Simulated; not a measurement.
# C2H8BN: the cost of one run

Method: UKS LDA/STO-3G.

## Step 1: The system as given

Bond lengths: B1–N2 1.799 Å, N2–C3 1.446 Å, N2–C4 1.387 Å, B1–H6 1.159 Å, B1–H7 1.161 Å, C3–H8 1.088 Å, C3–H9 1.095 Å, C3–H10 1.098 Å, C4–H11 1.087 Å, C4–H12 1.094 Å. Angles (14 of 15 angles, heavy atoms first): B1–N2–C3 114.4°, B1–N2–C4 75.3°, C3–N2–C4 115.9°, N2–B1–H6 111.0°, N2–B1–H7 110.2°, N2–C3–H8 108.5°, N2–C3–H9 108.5°, N2–C3–H10 114.2°, N2–C4–H11 113.4°, N2–C4–H12 117.7°, H6–B1–H7 129.5°, H8–C3–H9 108.4°, H8–C3–H10 108.8°, H9–C3–H10 108.3°.

Structure file:

```xyz
12

B    -0.2226    1.2673    0.6668
N    -0.6420   -0.3637    0.0349
C     0.2321   -1.4223    0.4883
C    -0.2095    0.3447   -1.0765
H     0.3151    1.5845   -0.7121
H    -1.1743    1.9091    0.8260
H     0.7467    1.2129    1.3033
H    -0.0127   -1.6537    1.5231
H     0.0416   -2.3132   -0.1186
H     1.3020   -1.1823    0.4223
H    -1.0196    0.6711   -1.7231
H     0.6432   -0.0544   -1.6345
```

## Step 2: Run 1

150 steps of 0.5 fs at constant energy, with velocities drawn for 100 K.

input.yaml reads:

```yaml
crystal:
  periodic: [false, false, false]
  atoms:
    - { symbol: B, position_ang: [-0.2226, 1.2673, 0.6668] }
    - { symbol: "N", position_ang: [-0.642, -0.3637, 0.0349] }
    - { symbol: C, position_ang: [0.2321, -1.4223, 0.4883] }
    - { symbol: C, position_ang: [-0.2095, 0.3447, -1.0765] }
    - { symbol: H, position_ang: [0.3151, 1.5845, -0.7121] }
    - { symbol: H, position_ang: [-1.1743, 1.9091, 0.826] }
    - { symbol: H, position_ang: [0.7467, 1.2129, 1.3033] }
    - { symbol: H, position_ang: [-0.0127, -1.6537, 1.5231] }
    - { symbol: H, position_ang: [0.0416, -2.3132, -0.1186] }
    - { symbol: H, position_ang: [1.302, -1.1823, 0.4223] }
    - { symbol: H, position_ang: [-1.0196, 0.6711, -1.7231] }
    - { symbol: H, position_ang: [0.6432, -0.0544, -1.6345] }
magnetization:
  spin_polarized: true
basis:
  gaussian: { orbitals: STO-3G }
hamiltonian:
  xc: lda
md:
  timestep: 0.5
  n_steps: 150
  ensemble: nve
  temperature: 100.0
  initial_velocities: maxwell_boltzmann
  seed: 813807
```

Run with:

```bash
$ dft run input.yaml --threads 1 --pin off --max-ram 2048MiB --backend cpu --events-out ev --progress --plain --runs-dir out
```

What time and memory should one allow on 1 thread of Arm Neoverse V2, shared host?

About 3.2 min, with a peak of 0.09 GiB.
